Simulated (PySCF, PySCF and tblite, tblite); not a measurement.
# C₅H₇FO: telling isomers apart by computed NMR, part 3 of 4

PySCF and tblite. Atoms count from 0.

## 12. Shieldings, isomer B, conformer 1: PW91/pcSseg-1

Job settings and geometry (Å):

```
{"job": {"xc": "PW91", "basis": "pcSseg-1", "kind": "nmr", "pop": false}, "charge": 0, "multiplicity": 1}
C     -2.482635    -0.301175     0.230717
C     -1.290563     0.178127    -0.562456
O     -1.402845     0.734171    -1.628021
C      0.029198    -0.079935     0.059737
C      1.144951     0.320021    -0.552351
C      2.520200     0.117466    -0.019346
F      2.485918    -0.539905     1.178124
H     -3.402297    -0.066060    -0.300877
H     -2.488323     0.181557     1.207425
H     -2.410427    -1.377514     0.383213
H      0.060231    -0.593739     1.013609
H      1.087394     0.834458    -1.508560
H      3.023256     1.078695     0.148777
H      3.125264    -0.486641    -0.707907
```

Log:

```text
coarse grid: 11944 points
cycle   1  E = -369.3481877109  dE =  8.076e-01  |g| = 9.936e-01  |ddm| = 3.354e+00
cycle   2  E = -366.8678477130  dE =  2.480e+00  |g| = 2.871e+00  |ddm| = 3.976e+00
cycle   3  E = -369.3097683235  dE = -2.442e+00  |g| = 9.201e-01  |ddm| = 3.782e+00
cycle   4  E = -369.5330312249  dE = -2.233e-01  |g| = 1.590e-01  |ddm| = 9.280e-01
cycle   5  E = -369.5233060741  dE =  9.725e-03  |g| = 2.424e-01  |ddm| = 3.356e-01
cycle   6  E = -369.5384917188  dE = -1.519e-02  |g| = 6.060e-02  |ddm| = 2.443e-01
cycle   7  E = -369.5393604478  dE = -8.687e-04  |g| = 1.846e-02  |ddm| = 5.534e-02
cycle   8  E = -369.5394393516  dE = -7.890e-05  |g| = 3.523e-03  |ddm| = 2.436e-02
cycle   9  E = -369.5394413248  dE = -1.973e-06  |g| = 1.508e-03  |ddm| = 4.046e-03
final grid: 116456 points
cycle  10  E = -369.6218818999  dE = -2.264e-05  |g| = 1.528e-02  |ddm| = 3.714e-02
cycle  11  E = -369.6215823729  dE =  2.995e-04  |g| = 4.136e-02  |ddm| = 4.677e-02
cycle  12  E = -369.6219249275  dE = -3.426e-04  |g| = 5.489e-03  |ddm| = 4.102e-02
cycle  13  E = -369.6219314888  dE = -6.561e-06  |g| = 7.353e-04  |ddm| = 5.851e-03
cycle  14  E = -369.6219315682  dE = -7.944e-08  |g| = 3.490e-04  |ddm| = 8.470e-04
cycle  15  E = -369.6219315884  dE = -2.012e-08  |g| = 1.115e-04  |ddm| = 3.532e-04
cycle  16  E = -369.6219315917  dE = -3.316e-09  |g| = 2.579e-05  |ddm| = 1.122e-04
cycle  17  E = -369.6219315918  dE = -1.558e-10  |g| = 7.289e-06  |ddm| = 2.791e-05
converged SCF energy = -369.6219315918

GIAO shielding tensors (ppm)
atom      isotropic    diamagn.    paramagn.     s11        s22        s33       span
  0 C      146.970     252.002    -105.032    125.966    130.542    184.401     58.435
  1 C      -13.389     247.667    -261.056    -97.778    -38.461     96.072    193.849
  2 O     -290.708     402.063    -692.770   -855.270   -370.890    354.037   1209.308
  3 C       52.535     258.688    -206.153    -47.528     56.810    148.322    195.850
  4 C       30.232     258.323    -228.091    -75.417     20.165    145.947    221.364
  5 C       91.133     240.212    -149.079     62.420     69.359    141.621     79.202
  6 F      412.754     476.668     -63.913    380.515    420.204    437.544     57.029
  7 H       29.677      28.044       1.633     26.816     28.193     34.022      7.207
  8 H       29.225      29.946      -0.721     26.480     28.964     32.230      5.750
  9 H       29.224      29.822      -0.599     26.475     28.946     32.251      5.776
 10 H       24.914      34.697      -9.783     20.326     23.587     30.829     10.503
 11 H       24.383      33.174      -8.791     22.705     23.761     26.682      3.977
 12 H       25.932      26.661      -0.729     21.816     25.691     30.290      8.474
 13 H       25.935      26.562      -0.628     21.803     25.694     30.307      8.504
```

It took 23 s on 1 thread of Arm Neoverse V1, shared host.

Key values: HOMO -5.74 eV, LUMO -2.60 eV; dipole 1.54 D.

## 13. Single-point energy, isomer B, conformer 1: TPSS/6-311G**

The job, as its differences from that of step 12:

```diff
@@ -1,2 +1,2 @@
-{"job": {"xc": "PW91", "basis": "pcSseg-1", "kind": "nmr", "pop": false}, "charge": 0, "multiplicity": 1}
+{"job": {"xc": "TPSS", "basis": "6-311G**", "kind": "sp"}, "charge": 0, "multiplicity": 1}
 C     -2.482635    -0.301175     0.230717
```

Log:

```text
coarse grid: 53688 points
cycle   1  E = -369.7453665313  dE =  8.005e-01  |g| = 1.001e+00  |ddm| = 3.021e+00
cycle   2  E = -367.2921552311  dE =  2.453e+00  |g| = 2.856e+00  |ddm| = 3.421e+00
cycle   3  E = -369.7305462474  dE = -2.438e+00  |g| = 8.608e-01  |ddm| = 3.221e+00
cycle   4  E = -369.9278163166  dE = -1.973e-01  |g| = 1.513e-01  |ddm| = 8.228e-01
cycle   5  E = -369.9213890222  dE =  6.427e-03  |g| = 2.093e-01  |ddm| = 2.682e-01
cycle   6  E = -369.9325747481  dE = -1.119e-02  |g| = 5.835e-02  |ddm| = 1.923e-01
cycle   7  E = -369.9333945410  dE = -8.198e-04  |g| = 1.630e-02  |ddm| = 4.803e-02
cycle   8  E = -369.9334513764  dE = -5.684e-05  |g| = 3.421e-03  |ddm| = 1.969e-02
cycle   9  E = -369.9334531196  dE = -1.743e-06  |g| = 1.437e-03  |ddm| = 3.464e-03
final grid: 116456 points
cycle  10  E = -369.9335149904  dE =  7.067e-07  |g| = 2.510e-03  |ddm| = 3.591e-03
cycle  11  E = -369.9335109625  dE =  4.028e-06  |g| = 5.227e-03  |ddm| = 5.339e-03
cycle  12  E = -369.9335159234  dE = -4.961e-06  |g| = 1.179e-03  |ddm| = 4.516e-03
cycle  13  E = -369.9335162011  dE = -2.777e-07  |g| = 1.057e-04  |ddm| = 1.342e-03
cycle  14  E = -369.9335162034  dE = -2.285e-09  |g| = 1.792e-05  |ddm| = 9.118e-05
cycle  15  E = -369.9335162035  dE = -6.150e-11  |g| = 8.787e-06  |ddm| = 1.865e-05
converged SCF energy = -369.9335162035
```

It took 24 s on 1 thread of Arm Neoverse V1, shared host.

This run: HOMO -5.65 eV, LUMO -2.31 eV; dipole 1.48 D.

## 14. Shieldings, isomer B, conformer 2: PW91/pcSseg-1

Job settings and geometry (Å):

```
{"job": {"xc": "PW91", "basis": "pcSseg-1", "kind": "nmr", "pop": false}, "charge": 0, "multiplicity": 1}
C     -2.527148     0.007118     0.149313
C     -1.169632     0.276335     0.754850
O     -1.023075     0.547352     1.920615
C     -0.029060     0.183706    -0.188331
C      1.214961     0.403306     0.242639
C      2.433213     0.337432    -0.615055
F      3.541695     0.588481     0.140833
H     -2.720495     0.726577    -0.645795
H     -3.296656     0.089877     0.914007
H     -2.543562    -0.992775    -0.283188
H     -0.241965    -0.066220    -1.222614
H      1.390436     0.650785     1.286274
H      2.407627     1.090534    -1.413283
H      2.562984    -0.656427    -1.062432
```

Log:

```text
coarse grid: 11944 points
cycle   1  E = -369.3408958525  dE =  8.105e-01  |g| = 9.996e-01  |ddm| = 3.345e+00
cycle   2  E = -366.7141955721  dE =  2.627e+00  |g| = 2.913e+00  |ddm| = 4.324e+00
cycle   3  E = -369.2868231382  dE = -2.573e+00  |g| = 9.495e-01  |ddm| = 4.108e+00
cycle   4  E = -369.5249517010  dE = -2.381e-01  |g| = 1.938e-01  |ddm| = 9.029e-01
cycle   5  E = -369.5117451239  dE =  1.321e-02  |g| = 2.867e-01  |ddm| = 3.948e-01
cycle   6  E = -369.5334845830  dE = -2.174e-02  |g| = 5.934e-02  |ddm| = 2.777e-01
cycle   7  E = -369.5343043649  dE = -8.198e-04  |g| = 1.908e-02  |ddm| = 5.578e-02
cycle   8  E = -369.5343937343  dE = -8.937e-05  |g| = 3.643e-03  |ddm| = 2.429e-02
cycle   9  E = -369.5343962819  dE = -2.548e-06  |g| = 1.267e-03  |ddm| = 4.367e-03
final grid: 116456 points
cycle  10  E = -369.6167492509  dE = -3.619e-05  |g| = 1.318e-02  |ddm| = 4.319e-02
cycle  11  E = -369.6165793913  dE =  1.699e-04  |g| = 3.203e-02  |ddm| = 3.774e-02
cycle  12  E = -369.6167781325  dE = -1.987e-04  |g| = 6.363e-03  |ddm| = 3.346e-02
cycle  13  E = -369.6167864344  dE = -8.302e-06  |g| = 8.757e-04  |ddm| = 6.646e-03
cycle  14  E = -369.6167865436  dE = -1.091e-07  |g| = 2.902e-04  |ddm| = 1.103e-03
cycle  15  E = -369.6167865601  dE = -1.654e-08  |g| = 3.085e-05  |ddm| = 2.959e-04
cycle  16  E = -369.6167865602  dE = -5.946e-11  |g| = 2.681e-05  |ddm| = 5.520e-05
converged SCF energy = -369.6167865602

GIAO shielding tensors (ppm)
atom      isotropic    diamagn.    paramagn.     s11        s22        s33       span
  0 C      146.944     252.206    -105.262    126.036    130.301    184.495     58.459
  1 C      -12.031     247.414    -259.445    -96.389    -35.611     95.906    192.295
  2 O     -289.119     402.082    -691.201   -856.975   -367.210    356.828   1213.803
  3 C       52.956     260.655    -207.699    -46.817     63.798    141.888    188.705
  4 C       23.943     253.157    -229.214    -73.720     10.686    134.862    208.582
  5 C       91.706     244.734    -153.027     56.930     73.270    144.918     87.988
  6 F      411.687     467.604     -55.917    370.467    404.015    460.579     90.112
  7 H       29.322      29.621      -0.299     26.653     28.918     32.395      5.742
  8 H       29.663      28.066       1.597     26.825     28.206     33.957      7.132
  9 H       29.319      30.205      -0.886     26.631     28.955     32.370      5.739
 10 H       25.452      35.446      -9.994     21.111     24.782     30.463      9.352
 11 H       23.903      32.471      -8.567     21.126     23.399     27.184      6.058
 12 H       25.764      28.189      -2.425     21.413     26.472     29.406      7.993
 13 H       25.775      28.696      -2.920     21.426     26.454     29.447      8.020
```

It took 21 s on 1 thread of Arm Neoverse V1, shared host.

In short: HOMO -5.83 eV, LUMO -2.74 eV; dipole 3.73 D.

## 15. Single-point energy, isomer B, conformer 2: TPSS/6-311G**

The job, as its differences from that of step 14:

```diff
@@ -1,2 +1,2 @@
-{"job": {"xc": "PW91", "basis": "pcSseg-1", "kind": "nmr", "pop": false}, "charge": 0, "multiplicity": 1}
+{"job": {"xc": "TPSS", "basis": "6-311G**", "kind": "sp"}, "charge": 0, "multiplicity": 1}
 C     -2.527148     0.007118     0.149313
```

Log:

```text
coarse grid: 53688 points
cycle   1  E = -369.7380571266  dE =  8.029e-01  |g| = 1.007e+00  |ddm| = 3.009e+00
cycle   2  E = -367.1457366492  dE =  2.592e+00  |g| = 2.899e+00  |ddm| = 3.774e+00
cycle   3  E = -369.7104171734  dE = -2.565e+00  |g| = 8.867e-01  |ddm| = 3.494e+00
cycle   4  E = -369.9205233029  dE = -2.101e-01  |g| = 1.777e-01  |ddm| = 8.079e-01
cycle   5  E = -369.9107146549  dE =  9.809e-03  |g| = 2.527e-01  |ddm| = 3.204e-01
cycle   6  E = -369.9277079071  dE = -1.699e-02  |g| = 5.433e-02  |ddm| = 2.189e-01
cycle   7  E = -369.9283978802  dE = -6.900e-04  |g| = 1.535e-02  |ddm| = 4.437e-02
cycle   8  E = -369.9284550179  dE = -5.714e-05  |g| = 2.402e-03  |ddm| = 1.887e-02
cycle   9  E = -369.9284560489  dE = -1.031e-06  |g| = 1.042e-03  |ddm| = 2.991e-03
final grid: 116456 points
cycle  10  E = -369.9284415256  dE =  1.684e-07  |g| = 1.580e-03  |ddm| = 3.248e-03
cycle  11  E = -369.9284408524  dE =  6.733e-07  |g| = 2.566e-03  |ddm| = 4.213e-03
cycle  12  E = -369.9284419292  dE = -1.077e-06  |g| = 3.911e-04  |ddm| = 2.805e-03
cycle  13  E = -369.9284419591  dE = -2.990e-08  |g| = 9.548e-05  |ddm| = 3.721e-04
cycle  14  E = -369.9284419607  dE = -1.677e-09  |g| = 1.030e-05  |ddm| = 9.317e-05
cycle  15  E = -369.9284419608  dE = -1.910e-11  |g| = 4.091e-06  |ddm| = 1.273e-05
converged SCF energy = -369.9284419608
```

Run time: 23 s. Hardware: 1 thread of Arm Neoverse V1, shared host.

In short: HOMO -5.73 eV, LUMO -2.44 eV; dipole 3.62 D.

## 16. Shieldings, isomer B, conformer 3: PW91/pcSseg-1

Job settings and geometry (Å):

```
{"job": {"xc": "PW91", "basis": "pcSseg-1", "kind": "nmr", "pop": false}, "charge": 0, "multiplicity": 1}
C     -1.843633     1.078362    -0.665144
C     -1.611366    -0.364132    -0.276824
O     -2.523355    -1.144015    -0.158729
C     -0.213133    -0.799672    -0.042015
C      0.870361    -0.030066    -0.141789
C      2.261762    -0.518623     0.105239
F      3.140167     0.511907    -0.069666
H     -1.479038     1.739946     0.119552
H     -2.909751     1.241373    -0.809319
H     -1.313721     1.308752    -1.588388
H     -0.124405    -1.847201     0.232538
H      0.810787     1.018695    -0.413782
H      2.545518    -1.311138    -0.598820
H      2.389128    -0.884659     1.131910
```

Log:

```text
coarse grid: 11944 points
cycle   1  E = -369.3413787398  dE =  8.065e-01  |g| = 9.949e-01  |ddm| = 3.368e+00
cycle   2  E = -366.6872434651  dE =  2.654e+00  |g| = 2.920e+00  |ddm| = 4.266e+00
cycle   3  E = -369.2603698474  dE = -2.573e+00  |g| = 9.900e-01  |ddm| = 4.093e+00
cycle   4  E = -369.5249975875  dE = -2.646e-01  |g| = 1.834e-01  |ddm| = 9.390e-01
cycle   5  E = -369.5095633329  dE =  1.543e-02  |g| = 2.966e-01  |ddm| = 3.670e-01
cycle   6  E = -369.5327786416  dE = -2.322e-02  |g| = 5.275e-02  |ddm| = 2.781e-01
cycle   7  E = -369.5334266274  dE = -6.480e-04  |g| = 1.810e-02  |ddm| = 4.890e-02
cycle   8  E = -369.5335077548  dE = -8.113e-05  |g| = 3.087e-03  |ddm| = 2.160e-02
cycle   9  E = -369.5335094723  dE = -1.717e-06  |g| = 1.211e-03  |ddm| = 3.737e-03
final grid: 116456 points
cycle  10  E = -369.6164822756  dE = -5.274e-05  |g| = 1.345e-02  |ddm| = 5.735e-02
cycle  11  E = -369.6162910262  dE =  1.912e-04  |g| = 3.343e-02  |ddm| = 3.700e-02
cycle  12  E = -369.6165114674  dE = -2.204e-04  |g| = 6.771e-03  |ddm| = 3.348e-02
cycle  13  E = -369.6165214358  dE = -9.968e-06  |g| = 9.961e-04  |ddm| = 6.664e-03
cycle  14  E = -369.6165215742  dE = -1.384e-07  |g| = 4.069e-04  |ddm| = 1.192e-03
cycle  15  E = -369.6165216107  dE = -3.659e-08  |g| = 1.702e-04  |ddm| = 5.041e-04
cycle  16  E = -369.6165216179  dE = -7.139e-09  |g| = 3.033e-05  |ddm| = 1.526e-04
cycle  17  E = -369.6165216181  dE = -1.778e-10  |g| = 9.540e-06  |ddm| = 3.162e-05
converged SCF energy = -369.6165216181

GIAO shielding tensors (ppm)
atom      isotropic    diamagn.    paramagn.     s11        s22        s33       span
  0 C      154.366     252.576     -98.210    137.961    140.425    184.713     46.753
  1 C      -14.771     247.751    -262.522    -96.754    -40.380     92.821    189.576
  2 O     -358.138     397.929    -756.067   -983.169   -394.150    302.904   1286.073
  3 C       45.375     257.078    -211.703    -44.838     52.639    128.324    173.162
  4 C       25.064     255.961    -230.897    -75.265     27.127    123.330    198.596
  5 C       92.949     243.174    -150.225     60.299     72.051    146.496     86.197
  6 F      409.800     469.658     -59.858    362.269    404.835    462.295    100.026
  7 H       29.058      31.093      -2.035     25.652     29.583     31.939      6.288
  8 H       29.748      28.014       1.733     26.992     28.129     34.123      7.131
  9 H       29.044      30.482      -1.438     25.612     29.631     31.889      6.277
 10 H       25.813      33.585      -7.772     22.951     24.917     29.570      6.618
 11 H       24.571      33.957      -9.386     20.834     24.269     28.609      7.775
 12 H       25.817      27.732      -1.915     21.901     26.164     29.387      7.486
 13 H       25.822      28.163      -2.342     21.907     26.160     29.397      7.490
```

Wall time 22 s (1 thread of Arm Neoverse V1, shared host).

This run: HOMO -5.80 eV, LUMO -2.79 eV; dipole 1.80 D.

## 17. Single-point energy, isomer B, conformer 3: TPSS/6-311G**

The job, as its differences from that of step 16:

```diff
@@ -1,2 +1,2 @@
-{"job": {"xc": "PW91", "basis": "pcSseg-1", "kind": "nmr", "pop": false}, "charge": 0, "multiplicity": 1}
+{"job": {"xc": "TPSS", "basis": "6-311G**", "kind": "sp"}, "charge": 0, "multiplicity": 1}
 C     -1.843633     1.078362    -0.665144
```

Log:

```text
coarse grid: 53688 points
cycle   1  E = -369.7387119765  dE =  8.001e-01  |g| = 1.003e+00  |ddm| = 3.021e+00
cycle   2  E = -367.1068110847  dE =  2.632e+00  |g| = 2.914e+00  |ddm| = 3.726e+00
cycle   3  E = -369.6884231664  dE = -2.582e+00  |g| = 9.229e-01  |ddm| = 3.479e+00
cycle   4  E = -369.9207943521  dE = -2.324e-01  |g| = 1.691e-01  |ddm| = 8.272e-01
cycle   5  E = -369.9090607453  dE =  1.173e-02  |g| = 2.629e-01  |ddm| = 3.046e-01
cycle   6  E = -369.9274148354  dE = -1.835e-02  |g| = 4.749e-02  |ddm| = 2.176e-01
cycle   7  E = -369.9279445090  dE = -5.297e-04  |g| = 1.463e-02  |ddm| = 3.960e-02
cycle   8  E = -369.9279963788  dE = -5.187e-05  |g| = 2.310e-03  |ddm| = 1.743e-02
cycle   9  E = -369.9279972348  dE = -8.559e-07  |g| = 1.210e-03  |ddm| = 2.922e-03
final grid: 116456 points
cycle  10  E = -369.9280729546  dE =  2.788e-07  |g| = 1.906e-03  |ddm| = 3.501e-03
cycle  11  E = -369.9280718643  dE =  1.090e-06  |g| = 3.222e-03  |ddm| = 4.486e-03
cycle  12  E = -369.9280735277  dE = -1.663e-06  |g| = 4.058e-04  |ddm| = 2.824e-03
cycle  13  E = -369.9280735627  dE = -3.504e-08  |g| = 1.159e-04  |ddm| = 4.665e-04
cycle  14  E = -369.9280735657  dE = -2.940e-09  |g| = 1.202e-05  |ddm| = 1.024e-04
cycle  15  E = -369.9280735657  dE = -1.467e-11  |g| = 7.292e-06  |ddm| = 1.276e-05
converged SCF energy = -369.9280735657
```

Run time: 23 s. Hardware: 1 thread of Arm Neoverse V1, shared host.

Key values: HOMO -5.72 eV, LUMO -2.48 eV; dipole 1.75 D.

## 18. Shieldings, isomer B, conformer 4: PW91/pcSseg-1

Job settings and geometry (Å):

```
{"job": {"xc": "PW91", "basis": "pcSseg-1", "kind": "nmr", "pop": false}, "charge": 0, "multiplicity": 1}
C     -2.182284     0.015470     0.011729
C     -1.192031     1.082686    -0.402377
O     -1.553684     2.185692    -0.727800
C      0.247186     0.727412    -0.395567
C      0.754911    -0.455883    -0.053286
C      2.216715    -0.764467    -0.063071
F      2.941900     0.317791    -0.465426
H     -2.102816    -0.846480    -0.649401
H     -3.189741     0.422528    -0.045327
H     -1.980328    -0.307287     1.032235
H      0.903748     1.535142    -0.703786
H      0.130884    -1.287464     0.260431
H      2.439060    -1.585973    -0.756942
H      2.565801    -1.039639     0.941015
```

Log:

```text
coarse grid: 11944 points
cycle   1  E = -369.3420399702  dE =  8.123e-01  |g| = 9.966e-01  |ddm| = 3.372e+00
cycle   2  E = -366.7417274267  dE =  2.600e+00  |g| = 2.933e+00  |ddm| = 4.062e+00
cycle   3  E = -369.2918193168  dE = -2.550e+00  |g| = 9.426e-01  |ddm| = 3.863e+00
cycle   4  E = -369.5313043583  dE = -2.395e-01  |g| = 1.509e-01  |ddm| = 9.720e-01
cycle   5  E = -369.5186360690  dE =  1.267e-02  |g| = 2.608e-01  |ddm| = 3.213e-01
cycle   6  E = -369.5364099632  dE = -1.777e-02  |g| = 5.124e-02  |ddm| = 2.468e-01
cycle   7  E = -369.5370256563  dE = -6.157e-04  |g| = 1.689e-02  |ddm| = 4.855e-02
cycle   8  E = -369.5370913471  dE = -6.569e-05  |g| = 3.384e-03  |ddm| = 2.182e-02
cycle   9  E = -369.5370930986  dE = -1.751e-06  |g| = 1.499e-03  |ddm| = 4.035e-03
final grid: 116456 points
cycle  10  E = -369.6198841307  dE = -3.574e-05  |g| = 1.569e-02  |ddm| = 5.340e-02
cycle  11  E = -369.6195560145  dE =  3.281e-04  |g| = 4.295e-02  |ddm| = 4.754e-02
cycle  12  E = -369.6199277293  dE = -3.717e-04  |g| = 6.184e-03  |ddm| = 4.222e-02
cycle  13  E = -369.6199365575  dE = -8.828e-06  |g| = 7.726e-04  |ddm| = 6.591e-03
cycle  14  E = -369.6199366345  dE = -7.702e-08  |g| = 4.399e-04  |ddm| = 9.451e-04
cycle  15  E = -369.6199366833  dE = -4.876e-08  |g| = 1.269e-04  |ddm| = 4.705e-04
cycle  16  E = -369.6199366869  dE = -3.610e-09  |g| = 2.983e-05  |ddm| = 1.254e-04
cycle  17  E = -369.6199366871  dE = -1.402e-10  |g| = 9.233e-06  |ddm| = 3.270e-05
converged SCF energy = -369.6199366871

GIAO shielding tensors (ppm)
atom      isotropic    diamagn.    paramagn.     s11        s22        s33       span
  0 C      153.768     252.589     -98.821    137.764    138.982    184.557     46.794
  1 C      -14.707     247.958    -262.665    -95.672    -41.565     93.118    188.790
  2 O     -361.481     397.754    -759.236   -996.098   -393.061    304.714   1300.812
  3 C       45.773     255.086    -209.313    -44.951     45.265    137.006    181.957
  4 C       31.801     260.417    -228.616    -73.652     32.292    136.763    210.415
  5 C       93.246     240.403    -147.158     67.193     70.701    141.844     74.651
  6 F      412.870     473.223     -60.353    378.724    420.747    439.141     60.417
  7 H       29.102      30.788      -1.685     25.698     29.631     31.978      6.279
  8 H       29.762      28.226       1.536     27.052     28.157     34.078      7.026
  9 H       29.102      31.192      -2.089     25.701     29.624     31.982      6.281
 10 H       25.197      33.011      -7.814     22.109     23.558     29.924      7.815
 11 H       25.036      35.010      -9.973     22.421     24.660     28.028      5.607
 12 H       26.019      26.833      -0.814     21.980     25.879     30.198      8.218
 13 H       26.019      27.117      -1.098     21.981     25.880     30.198      8.217
```

Run time: 23 s. Hardware: 1 thread of Arm Neoverse V1, shared host.

Key values: HOMO -5.72 eV, LUMO -2.64 eV; dipole 4.39 D.

## 19. Single-point energy, isomer B, conformer 4: TPSS/6-311G**

The job, as its differences from that of step 18:

```diff
@@ -1,2 +1,2 @@
-{"job": {"xc": "PW91", "basis": "pcSseg-1", "kind": "nmr", "pop": false}, "charge": 0, "multiplicity": 1}
+{"job": {"xc": "TPSS", "basis": "6-311G**", "kind": "sp"}, "charge": 0, "multiplicity": 1}
 C     -2.182284     0.015470     0.011729
```

Log:

```text
coarse grid: 53688 points
cycle   1  E = -369.7391654910  dE =  8.060e-01  |g| = 1.005e+00  |ddm| = 3.029e+00
cycle   2  E = -367.1502794956  dE =  2.589e+00  |g| = 2.928e+00  |ddm| = 3.525e+00
cycle   3  E = -369.7159259796  dE = -2.566e+00  |g| = 8.791e-01  |ddm| = 3.302e+00
cycle   4  E = -369.9259830835  dE = -2.101e-01  |g| = 1.479e-01  |ddm| = 8.567e-01
cycle   5  E = -369.9173423997  dE =  8.641e-03  |g| = 2.268e-01  |ddm| = 2.615e-01
cycle   6  E = -369.9307102870  dE = -1.337e-02  |g| = 4.916e-02  |ddm| = 1.926e-01
cycle   7  E = -369.9312873293  dE = -5.770e-04  |g| = 1.528e-02  |ddm| = 4.362e-02
cycle   8  E = -369.9313358486  dE = -4.852e-05  |g| = 3.643e-03  |ddm| = 1.873e-02
cycle   9  E = -369.9313379361  dE = -2.088e-06  |g| = 1.388e-03  |ddm| = 3.602e-03
final grid: 116456 points
cycle  10  E = -369.9314261716  dE =  5.396e-07  |g| = 2.315e-03  |ddm| = 4.049e-03
cycle  11  E = -369.9314234461  dE =  2.725e-06  |g| = 4.476e-03  |ddm| = 4.839e-03
cycle  12  E = -369.9314269517  dE = -3.506e-06  |g| = 1.127e-03  |ddm| = 3.759e-03
cycle  13  E = -369.9314272064  dE = -2.547e-07  |g| = 1.239e-04  |ddm| = 1.231e-03
cycle  14  E = -369.9314272095  dE = -3.057e-09  |g| = 2.271e-05  |ddm| = 1.004e-04
cycle  15  E = -369.9314272096  dE = -1.083e-10  |g| = 8.749e-06  |ddm| = 2.296e-05
converged SCF energy = -369.9314272096
```

Run time: 24 s. Hardware: 1 thread of Arm Neoverse V1, shared host.

In short: HOMO -5.64 eV, LUMO -2.35 eV; dipole 4.27 D.

(Continued in part 4 of 4.)
